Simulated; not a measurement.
# Mg2C: one candidate structure

Where does Mg2C go from the start given, cubic Laves (C15) type (Fd-3m, No. 227)?

Computed with an electronic-structure code (DFT PBE, scalar-relativistic, plane waves, PAW, unless a step's input says otherwise).

3 further runs of the same task are left out: 3 set aside as unsound or not needed.

## 1. The starting structure

Symmetry: Fd-3m, No. 227, cubic system. Conventional cell: a = 7.128 Å, b = 7.128 Å, c = 7.128 Å, α = 90.00°, β = 90.00°, γ = 90.00°. Mg (site symmetry -3m) has 6 Mg at 2.52 Å and 6 C at 2.96 Å as nearest neighbours. C (site symmetry -43m) is surrounded by 12 Mg at 2.96 Å.

Coordinates:

```xyz
6
Lattice="0.0000 3.5639 3.5639 3.5639 0.0000 3.5639 3.5639 3.5639 0.0000" Properties=species:S:1:pos:R:3 pbc="T T T"
Mg    4.4549    4.4549    4.4549
Mg    4.4549    2.6729    2.6729
Mg    2.6729    2.6729    4.4549
Mg    2.6729    4.4549    2.6729
C     0.0000    0.0000    0.0000
C     1.7820    1.7820    1.7820
```

This is candidate A: cubic Laves (C15) type (Fd-3m, No. 227).

## 2. Probe: one point at the start (candidate A)

input.yaml

```yaml
crystal:
  lattice:
    - [0.0, 3.5639017014, 3.5639017014]
    - [3.5639017014, 0.0, 3.5639017014]
    - [3.5639017014, 3.5639017014, 0.0]
  atoms:
    - { symbol: Mg, position: [0.625, 0.625, 0.625] }
    - { symbol: Mg, position: [0.125, 0.625, 0.625] }
    - { symbol: Mg, position: [0.625, 0.625, 0.125] }
    - { symbol: Mg, position: [0.625, 0.125, 0.625] }
    - { symbol: C, position: [0.0, 0.0, 0.0] }
    - { symbol: C, position: [0.25, 0.25, 0.25] }
basis:
  ecutwfc: 420
kpoints:
  mp_grid: { grid: [4, 4, 4] }
hamiltonian:
  xc: pbe
scf:
  occupations: { method: gaussian, width: 0.1 }
  lower_state_search: "off"
output:
  forces: true
  stress: true
  eigenvalues: true
```

On the command line:

```console
$ dft run input.yaml --threads 1 --pin off --max-ram 2560MiB --backend cpu --events-out ev --progress --plain --runs-dir out
```

Standard output, shortened:

```text
[...]
SCF converged after 7 iterations
Free energy (F): -8185.067956 eV
[...]
E sigma→0 (E₀):  -8185.053717 eV
Entropy (-TS):   -0.028478 eV (-4.746 meV/atom)
Fermi energy:    7.222283 eV
[...]
--- Forces (eV/Å), atoms counted from 1 ---
  atom   1  Mg     0.00000000    -0.00000000     0.00000000
  atom   2  Mg     0.00000000     0.00000000     0.00000000
  atom   3  Mg     0.00000000    -0.00000000    -0.00000000
  atom   4  Mg     0.00000000     0.00000000    -0.00000000
  atom   5  C      0.00000000    -0.00000000    -0.00000000
  atom   6  C      0.00000000    -0.00000000    -0.00000000
[...]
--- Stress (GPa, compression-positive) ---
        9.697874      -0.000000       0.000000
        0.000000       9.697874      -0.000000
        0.000000       0.000000       9.697874
  P = ⅓ Tr σ = 9.6979 GPa (96.979 kbar)
--- Band table (eV; the first three rows and the last of 8) ---
[...]
```

Wall time 1.6 s (1 thread of Arm Neoverse V1, shared host); peak memory 0.3 GiB.

The probe gives pressure 9.7 GPa, largest force 0.00 eV/Å, gap on this mesh none (metal). With stress or forces this large, a rough relaxation on a coarse mesh goes ahead of the careful one.

## 3. Coarse relaxation (candidate A)

Changes to input.yaml since step 2:

```diff
@@ -25 +25,6 @@
   eigenvalues: true
+relax:
+  adjacent_minimum: "off"
+  f_tol: 0.04
+  max_steps: 70
+  cell: { stress_tol: 0.4 }
```

On the command line:

```console
$ dft run input.yaml --threads 1 --pin off --max-ram 2560MiB --backend cpu --events-out ev --progress --plain --runs-dir out
```

Standard output:

```text
Warning: RAYON_NUM_THREADS=1 ignored (pool sized by the plan → 1); use --threads N
Engine: dft, aarch64-unknown-linux-gnu
Pseudopotentials: kind: paw
Pseudopotential: Mg, paw, valence charge 10, recommended cutoff 420 eV (normal), Mg.paw
Pseudopotential: C, paw, valence charge 4, recommended cutoff 420 eV (normal), C.paw
Functional definition: PBE
  parameter kappa = 0.804
  parameter beta = 0.06672455060314922
  exchange = pbe_x(kappa = kappa, mu = beta*pi^2/3)
  correlation = pbe_c(beta = beta)
Crystal: 6 atoms, lattice volume = 90.533 Å³
Basis set: ecut = 420 eV, 1807 PW (Γ), exchange–correlation on 72×72×72 points (8 copies of the dense FFT grid, shifted against one another)
Bands: 30, of which v1, the nominal top of the filled ones, is band 24 counted from 1 (23 counted from 0)
Symmetry: 48 space group operations
Space group: Fd-3m (ITA 227), of the structure as read, at distance tolerance 4.5e-5 Å
k-points: 8 of 64
Non-local potential: Mg, projectors of the file, l = 0: 3, l = 1: 2, l = 2: 1
Non-local potential: C, projectors of the file, l = 0: 2, l = 1: 2, l = 2: 1
PAW form: soft (Blöchl's): semilocal exchange-correlation on the pseudo side does not see the compensation charge
PAW one-centre angular grid: Mg, 110 points (default); XC on 64 Gauss nodes
PAW one-centre angular grid: C, 110 points (default); XC on 64 Gauss nodes
Initial density: superposition of atomic densities (neutral atoms: chi_scale 0, normalization atom), corrected by the library's trained network
Initial wavefunctions: pseudopotential atomic-orbital guess
Functional: x = pbe(κ = 0.804, μ = 0.2195149727645171), c = pbe(β = 0.06672455060314922)
SCF iter   1: F=—  HF=-8185.071883 eV  |F-HF|=—  |Δ(HF+E_count)|=         —  Δρ=3.39e-3  dr2=2.33e-2  ethr=1.77e-3  ⟨swp⟩=5.8  Hψ=1042  notcnv=0
preconditioner: auto → Kerker (q_TF=auto, 2.455 Å⁻¹)  [metal: Δε(μ)=0.185 eV  Ē_g=6.721 eV  σ=0.100 eV  W_gap=0.50  n_scr=14 (ndim 8)  ℏωp=15.6 eV  f_vac=0.000  D(μ)=5.79/eV (n_scr^D=58)]
SCF iter   2: F=—  HF=-8185.069371 eV  |F-HF|=—  |Δ(HF+E_count)|=   2.51e-3  Δρ=1.99e-3  dr2=8.72e-3  ethr=4.85e-5  ⟨swp⟩=1.0  Hψ=304  notcnv=0
SCF iter   3: F=—  HF=-8185.068004 eV  |F-HF|=—  |Δ(HF+E_count)|=   1.37e-3  Δρ=4.88e-4  dr2=2.08e-4  ethr=1.82e-5  ⟨swp⟩=2.0  Hψ=272  notcnv=0
SCF iter   4: F=—  HF=-8185.067972 eV  |F-HF|=—  |Δ(HF+E_count)|=   3.24e-5  Δρ=1.41e-4  dr2=3.96e-5  ethr=4.33e-7  ⟨swp⟩=2.0  Hψ=299  notcnv=0
SCF iter   5: F=—  HF=-8185.067956 eV  |F-HF|=—  |Δ(HF+E_count)|=   1.57e-5  Δρ=3.65e-5  dr2=1.88e-6  ethr=8.25e-8  ⟨swp⟩=2.0  Hψ=266  notcnv=0
SCF iter   6: F=—  HF=-8185.067956 eV  |F-HF|=—  |Δ(HF+E_count)|=   7.12e-8  Δρ=1.51e-5  dr2=2.12e-7  ethr=3.92e-9  ⟨swp⟩=2.0  Hψ=386  notcnv=0
SCF iter   7: F=-8185.067956 eV  HF=-8185.067956 eV  |F-HF|=2.80e-9  |Δ(HF+E_count)|=   3.61e-8  Δρ=2.80e-6  dr2=6.68e-9  ethr=2.08e-10  ⟨swp⟩=6.6  Hψ=858  notcnv=0
SCF 1 converged in 7 iterations: F = -8185.067956 eV  dr2 = 6.68e-9
relax step   1: F+E_penalty+E_count = -8185.06795567 eV  Δ(F+E_penalty+E_count) = +0.000e0 eV  max|allowed force component| = 5.397e-17 eV/Å  Δτ_max = 0.0000 Å  P = +9.698 GPa  Ω = 90.533 Å³  (7 SCF iters, dr2 threshold 1.00e-7 eV, accepted)
Crystal: 6 atoms, lattice volume = 99.526 Å³
Basis set: ecut = 420 eV, 1917 PW (Γ), exchange–correlation on 72×72×72 points (8 copies of the dense FFT grid, shifted against one another)
Initial density: handed on by an earlier stage of this run
Initial wavefunctions: those handed on with the density
iter 1 solved again at ethr=7.09e-5 eV; its pass at ethr=3.10e-3 eV (dr2=3.40e-2 eV) is discarded
SCF iter   1: F=—  HF=-8185.426113 eV  |F-HF|=—  |Δ(HF+E_count)|=         —  Δρ=3.70e-3  dr2=3.39e-2  ethr=7.09e-5  ⟨swp⟩=1.1  Hψ=1148  notcnv=0
preconditioner: auto → Kerker (q_TF=auto, 2.416 Å⁻¹)  [metal: Δε(μ)=0.073 eV  Ē_g=6.388 eV  σ=0.100 eV  W_gap=0.35  n_scr=26 (ndim 8)  ℏωp=14.9 eV  f_vac=0.000  D(μ)=5.67/eV (n_scr^D=58)]
SCF iter   2: F=—  HF=-8185.419688 eV  |F-HF|=—  |Δ(HF+E_count)|=   6.43e-3  Δρ=2.26e-3  dr2=1.21e-2  ethr=7.07e-5  ⟨swp⟩=1.0  Hψ=240  notcnv=0
SCF iter   3: F=—  HF=-8185.416482 eV  |F-HF|=—  |Δ(HF+E_count)|=   3.21e-3  Δρ=4.99e-4  dr2=4.46e-4  ethr=2.52e-5  ⟨swp⟩=2.0  Hψ=281  notcnv=0
SCF iter   4: F=—  HF=-8185.416342 eV  |F-HF|=—  |Δ(HF+E_count)|=   1.40e-4  Δρ=1.23e-4  dr2=1.76e-5  ethr=9.30e-7  ⟨swp⟩=2.0  Hψ=296  notcnv=0
SCF iter   5: F=—  HF=-8185.416342 eV  |F-HF|=—  |Δ(HF+E_count)|=   3.55e-7  Δρ=4.38e-5  dr2=2.06e-6  ethr=3.66e-8  ⟨swp⟩=3.0  Hψ=456  notcnv=0
SCF iter   6: F=-8185.416342 eV  HF=-8185.416342 eV  |F-HF|=4.29e-9  |Δ(HF+E_count)|=   2.91e-7  Δρ=7.46e-6  dr2=5.28e-8  ethr=1.25e-9  ⟨swp⟩=5.9  Hψ=948  notcnv=0
SCF 2 converged in 6 iterations: F = -8185.416342 eV  dr2 = 5.28e-8
relax step   2: F+E_penalty+E_count = -8185.41634197 eV  Δ(F+E_penalty+E_count) = -3.484e-1 eV  max|allowed force component| = 1.133e-16 eV/Å  Δτ_max = 0.0000 Å  P = +3.331 GPa  Ω = 99.526 Å³  energy of the carried Pulay correction = -5.765e-3 eV  (6 SCF iters, dr2 threshold 6.00e-7 eV, accepted)
Crystal: 6 atoms, lattice volume = 104.975 Å³
Basis set: ecut = 420 eV, 2085 PW (Γ), exchange–correlation on 72×72×72 points (8 copies of the dense FFT grid, shifted against one another)
iter 1 solved again at ethr=2.47e-5 eV; its pass at ethr=3.10e-3 eV (dr2=1.18e-2 eV) is discarded
SCF iter   1: F=—  HF=-8185.480160 eV  |F-HF|=—  |Δ(HF+E_count)|=         —  Δρ=2.04e-3  dr2=1.18e-2  ethr=2.47e-5  ⟨swp⟩=1.0  Hψ=1135  notcnv=0
preconditioner: auto → Kerker (q_TF=auto, 2.395 Å⁻¹)  [metal: Δε(μ)=0.062 eV  Ē_g=6.174 eV  σ=0.100 eV  W_gap=0.31  n_scr=26 (ndim 8)  ℏωp=14.5 eV  f_vac=0.000  D(μ)=6.22/eV (n_scr^D=58)]
SCF iter   2: F=—  HF=-8185.478038 eV  |F-HF|=—  |Δ(HF+E_count)|=   2.12e-3  Δρ=1.20e-3  dr2=4.00e-3  ethr=2.46e-5  ⟨swp⟩=1.2  Hψ=245  notcnv=0
SCF iter   3: F=—  HF=-8185.477036 eV  |F-HF|=—  |Δ(HF+E_count)|=   1.00e-3  Δρ=2.82e-4  dr2=1.59e-4  ethr=8.32e-6  ⟨swp⟩=2.0  Hψ=279  notcnv=0
SCF iter   4: F=—  HF=-8185.476974 eV  |F-HF|=—  |Δ(HF+E_count)|=   6.16e-5  Δρ=7.03e-5  dr2=5.89e-6  ethr=3.31e-7  ⟨swp⟩=2.0  Hψ=298  notcnv=0
SCF iter   5: F=—  HF=-8185.476974 eV  |F-HF|=—  |Δ(HF+E_count)|=   2.37e-7  Δρ=2.56e-5  dr2=7.35e-7  ethr=1.23e-8  ⟨swp⟩=2.0  Hψ=426  notcnv=0
SCF iter   6: F=-8185.476974 eV  HF=-8185.476974 eV  |F-HF|=6.23e-10  |Δ(HF+E_count)|=   1.42e-7  Δρ=4.23e-6  dr2=1.90e-8  ethr=1.25e-9  ⟨swp⟩=5.2  Hψ=902  notcnv=0
SCF 3 converged in 6 iterations: F = -8185.476974 eV  dr2 = 1.90e-8
relax step   3: F+E_penalty+E_count = -8185.47697407 eV  Δ(F+E_penalty+E_count) = -6.063e-2 eV  max|allowed force component| = 8.635e-17 eV/Å  Δτ_max = 0.0000 Å  P = +0.537 GPa  Ω = 104.975 Å³  energy of the carried Pulay correction = -9.001e-3 eV  (6 SCF iters, dr2 threshold 6.00e-7 eV, accepted)
Crystal: 6 atoms, lattice volume = 106.092 Å³
iter 1 solved again at ethr=9.31e-7 eV; its pass at ethr=3.10e-3 eV (dr2=4.47e-4 eV) is discarded
SCF iter   1: F=—  HF=-8185.478476 eV  |F-HF|=—  |Δ(HF+E_count)|=         —  Δρ=3.95e-4  dr2=4.56e-4  ethr=9.31e-7  ⟨swp⟩=2.0  Hψ=1096  notcnv=0
preconditioner: auto → Kerker (q_TF=auto, 2.390 Å⁻¹)  [metal: Δε(μ)=0.057 eV  Ē_g=6.129 eV  σ=0.100 eV  W_gap=0.29  n_scr=26 (ndim 8)  ℏωp=14.4 eV  f_vac=0.000  D(μ)=6.56/eV (n_scr^D=58)]
SCF iter   2: F=—  HF=-8185.478380 eV  |F-HF|=—  |Δ(HF+E_count)|=   9.61e-5  Δρ=2.30e-4  dr2=1.50e-4  ethr=9.31e-7  ⟨swp⟩=1.2  Hψ=245  notcnv=0
SCF iter   3: F=—  HF=-8185.478343 eV  |F-HF|=—  |Δ(HF+E_count)|=   3.65e-5  Δρ=5.53e-5  dr2=6.30e-6  ethr=3.13e-7  ⟨swp⟩=2.0  Hψ=279  notcnv=0
iter 4 did not close the SCF: its close was put off for the readings that it lacked (scf_convergence_deferred on its scf_iter line)
SCF iter   4: F=-8185.478342 eV  HF=-8185.478342 eV  |F-HF|=5.53e-8  |Δ(HF+E_count)|=   1.67e-6  Δρ=1.44e-5  dr2=2.42e-7  ethr=1.31e-8  ⟨swp⟩=2.0  Hψ=298  notcnv=0
iter 5 did not close the SCF: its close was put off for the readings that it lacked (scf_convergence_deferred on its scf_iter line)
SCF iter   5: F=-8185.478342 eV  HF=-8185.478342 eV  |F-HF|=3.91e-9  |Δ(HF+E_count)|=   2.22e-8  Δρ=5.15e-6  dr2=2.92e-8  ethr=5.04e-10  ⟨swp⟩=2.0  Hψ=429  notcnv=0
SCF iter   6: F=-8185.478342 eV  HF=-8185.478342 eV  |F-HF|=9.09e-13  |Δ(HF+E_count)|=   6.60e-9  Δρ=8.08e-7  dr2=7.42e-10  ethr=6.08e-11  ⟨swp⟩=1.4  Hψ=579  notcnv=0
SCF 4 converged in 6 iterations: F = -8185.478342 eV  dr2 = 7.42e-10
relax step   4: F+E_penalty+E_count = -8185.47834179 eV  Δ(F+E_penalty+E_count) = -1.368e-3 eV  max|allowed force component| = 6.476e-17 eV/Å  Δτ_max = 0.0000 Å  P = +0.043 GPa  Ω = 106.092 Å³  energy of the carried Pulay correction = -9.643e-3 eV  (6 SCF iters, dr2 threshold 6.00e-7 eV, accepted)
Initial wavefunctions: pseudopotential atomic-orbital guess (no wavefunctions were taken with the density)
iter 1 solved again at ethr=5.99e-7 eV; its pass at ethr=3.10e-3 eV (dr2=2.87e-4 eV) is discarded
SCF iter   1: F=—  HF=-8185.495544 eV  |F-HF|=—  |Δ(HF+E_count)|=         —  Δρ=4.57e-4  dr2=8.00e-5  ethr=5.99e-7  ⟨swp⟩=2.4  Hψ=1590  notcnv=0
preconditioner: auto → Kerker (q_TF=auto, 2.390 Å⁻¹)  [metal: Δε(μ)=0.057 eV  Ē_g=6.126 eV  σ=0.100 eV  W_gap=0.29  n_scr=26 (ndim 8)  ℏωp=14.4 eV  f_vac=0.000  D(μ)=6.59/eV (n_scr^D=64)]
SCF iter   2: F=—  HF=-8185.495644 eV  |F-HF|=—  |Δ(HF+E_count)|=   9.97e-5  Δρ=2.33e-4  dr2=1.38e-5  ethr=1.67e-7  ⟨swp⟩=2.0  Hψ=306  notcnv=0
SCF iter   3: F=—  HF=-8185.495699 eV  |F-HF|=—  |Δ(HF+E_count)|=   5.47e-5  Δρ=3.21e-5  dr2=3.40e-7  ethr=2.87e-8  ⟨swp⟩=2.0  Hψ=307  notcnv=0
SCF iter   4: F=—  HF=-8185.495697 eV  |F-HF|=—  |Δ(HF+E_count)|=   2.17e-6  Δρ=1.42e-6  dr2=1.67e-9  ethr=7.08e-10  ⟨swp⟩=2.0  Hψ=308  notcnv=0
iter 5 did not close the SCF: its close was put off for the readings that it lacked (scf_convergence_deferred on its scf_iter line)
SCF iter   5: F=-8185.495697 eV  HF=-8185.495697 eV  |F-HF|=9.09e-12  |Δ(HF+E_count)|=  2.67e-10  Δρ=3.87e-7  dr2=1.76e-10  ethr=3.48e-12  ⟨swp⟩=2.4  Hψ=358  notcnv=0
SCF iter   6: F=-8185.495697 eV  HF=-8185.495697 eV  |F-HF|=1.82e-11  |Δ(HF+E_count)|=  3.46e-11  Δρ=1.42e-7  dr2=2.65e-11  ethr=1.00e-12  ⟨swp⟩=1.5  Hψ=707  notcnv=0
SCF 5 converged in 6 iterations: F = -8185.495697 eV  dr2 = 2.65e-11
relax step   5: F+E_penalty+E_count = -8185.49569665 eV  Δ(F+E_penalty+E_count) = -1.735e-2 eV  max|allowed force component| = 9.252e-17 eV/Å  Δτ_max = 0.0000 Å  P = +0.228 GPa  Ω = 106.092 Å³  stress off target by 2.28e-1 GPa  SCF on the basis re-selected at this cell (its energy is not comparable with the rows above)  (6 SCF iters)
basis re-selected at this cell: Δ(F+E_penalty+E_count) = -1.735e-2 eV, ΔP = +0.184 GPa vs the last step (what re-selecting the basis moved, of the pressure what is left beyond the Pulay correction that the steps carried, after the strain that the cell walked since its last selection, with what the two solves' SCF thresholds leave and, on support functions, any second-order correction that the steps lacked; it is no measure of the basis error at this ecutwfc). This SCF's stress stands 2.28e-1 GPa from its target on what of the cell is left free (relax.cell.stress_tol is 4.00e-1 GPa) and its largest allowed force component is 9.25e-17 eV/Å (relax.f_tol is 4.00e-2 eV/Å): within both
SCF converged after 6 iterations
Free energy (F): -8185.495697 eV
Harris-Foulkes:  -8185.495697 eV  (|F-HF|=1.82e-11)
Internal energy: -8185.462685 eV  (E = F + TS)
E sigma→0 (E₀):  -8185.479191 eV
Entropy (-TS):   -0.033011 eV (-5.502 meV/atom)
Fermi energy:    5.751358 eV
--- Per-component energies (eV) ---
  E_band       = -1427.738430
  E_kinetic    = 449.397377
  E_local      = -6867.551042  (includes V_loc(G=0)·N_el)
  E_nonlocal   = 439.357434
  E_hartree    = 2462.404031
  E_xc         = -203.222238
  E_vxc        = -256.879509  (∫ρ·V_xc dr)
  E_paw        = -1362.561718  (= ΣΔE_a)
  E_vpaw       = -116.871113  (= ΣTr[D̂ρ^β])
  E_aug_tail   = -0.000015  (compensation charges beyond the density's cutoff)
  E_ewald      = -3103.286515
  E_smearing   = -0.033011  (= −TS)
  E_closure    = 0.000000  (closes the sum)
  Σ components = -8185.495697   (vs F -8185.495697, Δ=0.00e0)
--- Forces (eV/Å), atoms counted from 1 ---
  atom   1  Mg     0.00000000    -0.00000000    -0.00000000
  atom   2  Mg     0.00000000    -0.00000000    -0.00000000
  atom   3  Mg     0.00000000    -0.00000000     0.00000000
  atom   4  Mg     0.00000000    -0.00000000     0.00000000
  atom   5  C      0.00000000    -0.00000000    -0.00000000
  atom   6  C     -0.00000000     0.00000000    -0.00000000
  max |Σ_I F_I| component: 4.63e-17 eV/Å
--- Stress (GPa, compression-positive) ---
        0.227513      -0.000000      -0.000000
       -0.000000       0.227513      -0.000000
       -0.000000      -0.000000       0.227513
  P = ⅓ Tr σ = 0.2275 GPa (2.275 kbar)
--- Band table (eV; the first three rows and the last of 8) ---
  k-point 0: bands = ["-70.4287", "-70.4050", "-70.4050", "-70.4050", "-37.2993", "-37.2122", "-37.2122", "-37.2122", "-37.1874", "-37.1874", "-37.1257", "-37.1257", "-37.1257", "-37.1028", "-37.1028", "-37.1028", "-4.3215", "-2.0227", "1.4267", "4.3872", "4.3872", "4.3872", "4.4386", "4.4386", "4.4386", "4.7006", "7.8741", "7.8741", "7.8741", "9.1297"]
  k-point 1: bands = ["-70.4262", "-70.4075", "-70.4050", "-70.4050", "-37.2829", "-37.2063", "-37.2057", "-37.2057", "-37.1823", "-37.1823", "-37.1348", "-37.1348", "-37.1257", "-37.1256", "-37.1052", "-37.1052", "-4.0349", "-2.2643", "0.8839", "3.5803", "3.8247", "3.8247", "4.3482", "4.9233", "4.9233", "6.1791", "7.4681", "7.4681", "8.6199", "9.9191"]
  k-point 2: bands = ["-70.4228", "-70.4109", "-70.4050", "-70.4050", "-37.2649", "-37.2010", "-37.2010", "-37.1762", "-37.1742", "-37.1627", "-37.1627", "-37.1578", "-37.1578", "-37.1257", "-37.1067", "-37.1067", "-3.5807", "-2.6664", "0.3495", "3.1560", "3.6503", "3.6503", "4.8235", "4.8235", "5.4422", "5.9267", "7.9568", "7.9568", "8.4021", "9.6950"]
  k-point 7: bands = ["-70.4168", "-70.4168", "-70.4050", "-70.4050", "-37.2256", "-37.2256", "-37.1886", "-37.1886", "-37.1651", "-37.1651", "-37.1634", "-37.1634", "-37.1380", "-37.1380", "-37.1181", "-37.1181", "-3.0641", "-3.0641", "0.9172", "0.9172", "3.9310", "3.9310", "4.5147", "4.5147", "6.6781", "6.6781", "8.4896", "8.4896", "9.5606", "9.5606"]
--- Relaxed structure (4 steps of the walk, 4 accepted, 1 SCFs on fresh bases) ---
  F+E_penalty+E_count = -8185.49569665 eV   max|allowed force component| = 9.252e-17 eV/Å   (the final SCF, on the basis selected at the relaxed cell)
  cell:  # Å, volume = 106.0922 Å³
    - [-1.5923037602798984e-35, 3.7573748312963926, 3.7573748312963926]
    - [3.7573748312963926, -1.5413500399509158e-33, 3.7573748312963926]
    - [3.7573748312963926, 3.7573748312963926, -8.948747132772879e-34]
  atoms:
    - { symbol: Mg, position: [0.6249999999999999, 0.6249999999999999, 0.6249999999999999] }
    - { symbol: Mg, position: [0.125, 0.6249999999999999, 0.6249999999999998] }
    - { symbol: Mg, position: [0.6249999999999999, 0.6249999999999999, 0.125] }
    - { symbol: Mg, position: [0.6249999999999999, 0.125, 0.6249999999999998] }
    - { symbol: C, position: [1.9714957556680802e-34, 2.0694079444972554e-33, 6.194537940047803e-34] }
    - { symbol: C, position: [0.25, 0.25, 0.25] }
```

Run time: 8.6 s. Hardware: 1 thread of Arm Neoverse V1, shared host; peak memory 0.33 GiB.

Relaxation path:

```csv
step,E - E(step 1) (eV/cell),largest force component (eV/Å),pressure (GPa),volume (Å³)
1,0.0000,0.0000,9.70,90.53
2,-0.3484,0.0000,3.33,99.53
3,-0.4090,0.0000,0.54,104.98
4,-0.4104,0.0000,0.04,106.09
5,-0.4277,0.0000,0.23,106.09
```

Step 1 is the start. Step 5 repeats the geometry before it on a plane-wave basis chosen anew for that cell, so its energy need not be comparable with the rows above.

Lengths and angles in the start's conventional setting:

|  | before | after | change |
| --- | --- | --- | --- |
| a (Å) | 7.128 | 7.515 | +5.4 % |
| b (Å) | 7.128 | 7.515 | +5.4 % |
| c (Å) | 7.128 | 7.515 | +5.4 % |
| volume (Å³/atom) | 15.09 | 17.68 | +17.2 % |
| shortest distance (Å) | 2.520 | 2.657 | +5.4 % |
| space group (0.01 Å) | Fd-3m | Fd-3m | same |

Forces and stress were held to the start's 48 operations: a distortion of lower symmetry was not tested.

(Continued in part 2 of 2.)
